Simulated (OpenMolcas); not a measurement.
# C5H10O2 (isopropyl acetate), step by step

We compute the energy (HF/ANO-RCC-MB), then the excited states (CASSCF(4,4)/ANO-RCC-VDZ), then the vertical excitations (CASPT2(4,4)/ANO-RCC-VDZ) of C5H10O2 (isopropyl acetate). 

The calculation is run with OpenMolcas 26.06.

## 1. The system as given

The species is C5H10O2 (17 atoms), meant as a singlet with charge 0. As SMILES, `CC(=O)OC(C)C`. Geometry: relaxed at GFN2-xTB. This is one conformer, not always the lowest.

Bond lengths: C1–C2 1.508 Å, C2–O3 1.203 Å, C2–O4 1.334 Å, O4–C5 1.438 Å, C5–C6 1.525 Å, C5–C7 1.522 Å, C1–H8 1.087 Å, C1–H9 1.085 Å, C1–H10 1.087 Å, C5–H11 1.098 Å, C6–H12 1.088 Å, C6–H13 1.087 Å, C6–H14 1.086 Å, C7–H15 1.087 Å, C7–H16 1.086 Å, C7–H17 1.087 Å. Some angles: C1–C2–O3 125.0°, C1–C2–O4 110.7°, O3–C2–O4 124.3°, C2–O4–C5 117.7°, O4–C5–C6 109.7°, O4–C5–C7 107.0°, C6–C5–C7 112.3°, C2–C1–H8 109.4°, C2–C1–H9 109.6°, C2–C1–H10 109.4°.

## 2. The energy at HF/ANO-RCC-MB (DKH2) (run 1)

File struct.xyz:

```xyz
17

C      2.260310     0.229540     1.609870
C      1.375610    -0.429280     0.581920
O      1.685730    -1.377260    -0.090400
O      0.190350     0.179520     0.521670
C     -0.774950    -0.325740    -0.416930
C     -0.514280     0.273260    -1.795060
C     -2.151320     0.039630     0.119270
H      1.778200     0.185760     2.583150
H      3.218700    -0.277840     1.645320
H      2.400690     1.275180     1.347610
H     -0.656000    -1.416130    -0.465500
H     -0.567820     1.358620    -1.745790
H      0.472970    -0.017630    -2.145280
H     -1.256580    -0.088490    -2.500660
H     -2.298610    -0.390590     1.106440
H     -2.919070    -0.338600    -0.549350
H     -2.243920     1.120060     0.193700
```

File step1.input:

```
* C5H10O2 Hartree-Fock

&gateway
 coord=struct.xyz
 basis=ANO-RCC-MB
 group=NoSym

&seward

&scf
 prorbitals=1 1
```

The run is started by

```sh
$ export MOLCAS_MEM=1860
$ pymolcas step1.input > step1.log
```

Log, shortened:

```text
--- Start Module: gateway ---
[...]
--- Stop Module: gateway /rc=_RC_ALL_IS_WELL_ ---
--- Start Module: seward ---
[...]
      Basis functions           45
--- Stop Module: seward /rc=_RC_ALL_IS_WELL_ ---
[...]
--- Start Module: scf ---
[...]
       Convergence after  12 Iterations
[...]
::    Total SCF energy                               -344.6816975239
[...]
      Total spin, S                                     0.0000000000
[...]
      Total electronic charge=   56.000000
      Total            charge=   -0.000000
[...]
      Dipole Moment (debye):
      Origin of the operator (angstrom)=    0.2965   -0.1988    0.0740
                   X= -1.1371E+00               Y=  1.3012E+00               Z=  5.1364E-01           Total=  1.8028E+00
      Quadrupole Moment (debye*angstrom):
[...]
--- Stop Module: scf /rc=_RC_ALL_IS_WELL_ ---
[...]
```

It took 8.7 s on 1 thread of Arm Neoverse V1, shared host; peak memory 0.41 GiB.

## 3. The vertical excitations at CASSCF(4,4)/ANO-RCC-VDZ (DKH2, RICD fitting, 3 states averaged) (run 2)

struct.xyz is that of step 2.

File step2.input:

```
>>> EXPORT MOLCAS_PRINT=2

&GATEWAY
 COORD=struct.xyz
 BASIS=ANO-RCC-MB
 GROUP=NoSym

&SEWARD

&RASSCF
 FILEORB=$CurrDir/step1.ScfOrb
 SPIN=1
 NACTEL=4 0 0
 INACTIVE=26
 RAS2=4
 CIROOT=3 3 1
 ORBLISTING=Nothing
>>> COPY $Project.RunFile RUNFIL1
>>> COPY $Project.RasOrb INPORB

&GATEWAY
 COORD=struct.xyz
 BASIS=ANO-RCC-VDZ
 GROUP=NoSym
 RICD

&SEWARD
>>> COPY $Project.RunFile RUNFIL2

&EXPBAS

&RASSCF
 FILEORB=$Project.ExpOrb
 SPIN=1
 NACTEL=4 0 0
 INACTIVE=26
 RAS2=4
 CIROOT=3 3 1
 ORBLISTING=Nothing
 ORBAPPEAR=Compact
```

The run is started by

```sh
$ export MOLCAS_MEM=1860
$ pymolcas step2.input > step2.log
```

Log, shortened:

```text
--- Start Module: gateway ---
[...]
      Basis functions           45
[...]
      Number of active orbitals                  4
[...]
      Spin quantum number                      0.0
[...]
      Active orbitals                            4
[...]
      Number of CSFs                            20
[...]
      Number of root(s) required                 3
[...]
      Convergence after 26 iterations
[...]
      printout of CI-coefficients larger than  0.05 for root  1
      energy=    -344.684661
      conf/sym  1111     Coeff  Weight
             1  2200  -0.99098 0.98203
             6  2020   0.06886 0.00474
            10  udud   0.06015 0.00362
            15  uudd   0.08014 0.00642
[...]
      Natural orbitals and occupation numbers for root  1
      sym 1:   1.986827   1.979405   0.020647   0.013121
      Natural orbitals and occupation numbers for root  2
      sym 1:   0.997413   1.998385   1.002576   0.001626
      Natural orbitals and occupation numbers for root  3
      sym 1:   1.850702   1.217735   0.784685   0.146878
      ************************************************************************************************************************
      *                                                    Final results                                                     *
[...]
::    RASSCF root number  1 Total energy:   -344.68466076
::    RASSCF root number  2 Total energy:   -344.50382039
::    RASSCF root number  3 Total energy:   -344.35403665
[...]
      Basis functions           83
[...]
--- Start Module: expbas ---
[...]
      Convergence after 29 iterations
[...]
      Natural orbitals and occupation numbers for root  1
      sym 1:   1.980188   1.944420   0.055752   0.019639
      Natural orbitals and occupation numbers for root  2
      sym 1:   0.998707   1.999127   1.001395   0.000771
      Natural orbitals and occupation numbers for root  3
      sym 1:   1.895787   1.493110   0.509010   0.102093
      ************************************************************************************************************************
      *                                                    Final results                                                     *
[...]
::    RASSCF root number  1 Total energy:   -345.04966563
::    RASSCF root number  2 Total energy:   -344.83536969
::    RASSCF root number  3 Total energy:   -344.66208839
[...]
      Total electronic charge=   56.000000
      Total            charge=   -0.000000
[...]
```

Run time: 19 s. Hardware: 1 thread of Arm Neoverse V1, shared host; peak memory 0.41 GiB.

The roots found:

| excited state | energy (eV) |
| --- | --- |
| 1 | 5.831 |
| 2 | 10.547 |

## 4. The vertical excitations at CASPT2(4,4)/ANO-RCC-VDZ (DKH2, RICD fitting, ipea shift 0.25 Eh, pt2 variant MS, 3 states averaged) (run 3)

struct.xyz is that of step 3.

File step3.input:

```
>>> EXPORT MOLCAS_PRINT=2

&GATEWAY
  COORD=struct.xyz
  BASIS=ANO-RCC-VDZ
  GROUP=NoSym
  RICD

&SEWARD

&RASSCF
  FILEORB=$CurrDir/step2.RasOrb
  SPIN=1
  NACTEL=4 0 0
  INACTIVE=26
  RAS2=4
  CIROOT=3 3 1
  ORBLISTING=Nothing
  ORBAPPEAR=Compact

&CASPT2
  MULTISTATE=all
  IMAGINARY=0.2

&RASSI
  NROFJOBIPHS=1 all
  IPHNAMES
  JOBMIX
  EJOB
```

The run is started by

```sh
$ export MOLCAS_MEM=1860
$ pymolcas step3.input > step3.log
```

Log, shortened:

```text
[...]
      Basis functions           83
[...]
      Number of active orbitals                  4
[...]
      Spin quantum number                      0.0
[...]
      Active orbitals                            4
[...]
      Number of CSFs                            20
[...]
      Number of root(s) required                 3
[...]
      Convergence after  4 iterations
[...]
      printout of CI-coefficients larger than  0.05 for root  1
      energy=    -345.049666
      conf/sym  1111     Coeff  Weight
             1  2200   0.90416 0.81751
             2  2ud0   0.40217 0.16174
             5  u20d   0.05537 0.00307
             6  2020  -0.06972 0.00486
            10  udud  -0.05810 0.00338
            14  0202  -0.06098 0.00372
[...]
      Natural orbitals and occupation numbers for root  1
      sym 1:   1.980189   1.944420   0.055752   0.019639
      Natural orbitals and occupation numbers for root  2
      sym 1:   0.998709   1.999127   1.001393   0.000771
      Natural orbitals and occupation numbers for root  3
      sym 1:   1.895785   1.493111   0.509009   0.102094
      ************************************************************************************************************************
      *                                                    Final results                                                     *
[...]
::    RASSCF root number  1 Total energy:   -345.04966574
::    RASSCF root number  2 Total energy:   -344.83536924
[...]
      Total electronic charge=   56.000000
      Total            charge=   -0.000000
[...]
      Dipole Moment (debye):
      Origin of the operator (angstrom)=    0.2965   -0.1988    0.0740
                   X= -1.8030E+00               Y=  1.5680E+00               Z=  3.2573E-01           Total=  2.4116E+00
      Quadrupole Moment (debye*angstrom):
[...]
::    MS-CASPT2 Root  3     Total energy:   -345.36107651
[...]
::    RASSI State    1     Total energy:    -345.70205911572691
::    RASSI State    2     Total energy:    -345.48091854700215
::    RASSI State    3     Total energy:    -345.36107651024429
[...]
  SPIN-FREE ENERGIES:
  (Shifted by EMIN (a.u.) =       -345.7020591157)
 SF State       Relative EMIN(au)   Rel lowest level(eV)    D:o, cm**(-1)
     1             0.0000000000        0.0000000000              0.0000
     2             0.2211405687        6.0175414302          48534.7448
     3             0.3409826055        9.2786093809          74837.0316
[...]
```

It took 9.3 s on 1 thread of Arm Neoverse V1, shared host; peak memory 0.083 GiB.

The roots found:

| excited state | energy (eV) | strength |
| --- | --- | --- |
| 1 | 6.018 | 0.0021 |
| 2 | 9.279 | 0.2804 |

## 5. What came out

| quantity | value |
| --- | --- |
| run 1, HF/ANO-RCC-MB: total energy | -344.68170 Eh |
| run 1, HF/ANO-RCC-MB: dipole moment | 1.80 D |
| run 1, HF/ANO-RCC-MB: HOMO energy | -12.88 eV |
| run 1, HF/ANO-RCC-MB: LUMO energy | 4.45 eV |
| run 1, HF/ANO-RCC-MB: HOMO–LUMO gap | 17.32 eV |
| run 2, CASSCF(4,4)/ANO-RCC-VDZ: energy of the lowest of 3 roots | -345.04967 Eh |
| run 2, CASSCF(4,4)/ANO-RCC-VDZ: dipole moment (CASSCF density) | 1.40 D |
| run 2, CASSCF(4,4)/ANO-RCC-VDZ: lowest excitation energy within this active space | 5.83 eV |
| run 3, CASPT2(4,4)/ANO-RCC-VDZ: energy of the lowest of 3 roots | -345.70206 Eh |
| run 3, CASPT2(4,4)/ANO-RCC-VDZ: dipole moment (CASSCF density) | 1.40 D |
| run 3, CASPT2(4,4)/ANO-RCC-VDZ: lowest excitation energy within this active space | 6.02 eV |

In words: Mulliken charges (run 1, HF/ANO-RCC-MB) run from -0.52 on C1 to +0.52 on C2. The orbitals (run 2, CASSCF(4,4)/ANO-RCC-VDZ) are averaged over several states, so each root lies above its own optimum (it can stand above Hartree-Fock), and forces and dipoles share that bias. The brightest of the 2 transitions from the ground state lies at 9.28 eV (134 nm, f = 0.280); the lowest, at 6.02 eV, has f = 0.002. The basis has no diffuse functions, so Rydberg states are missing or pushed up, and the true lowest state may lie lower.
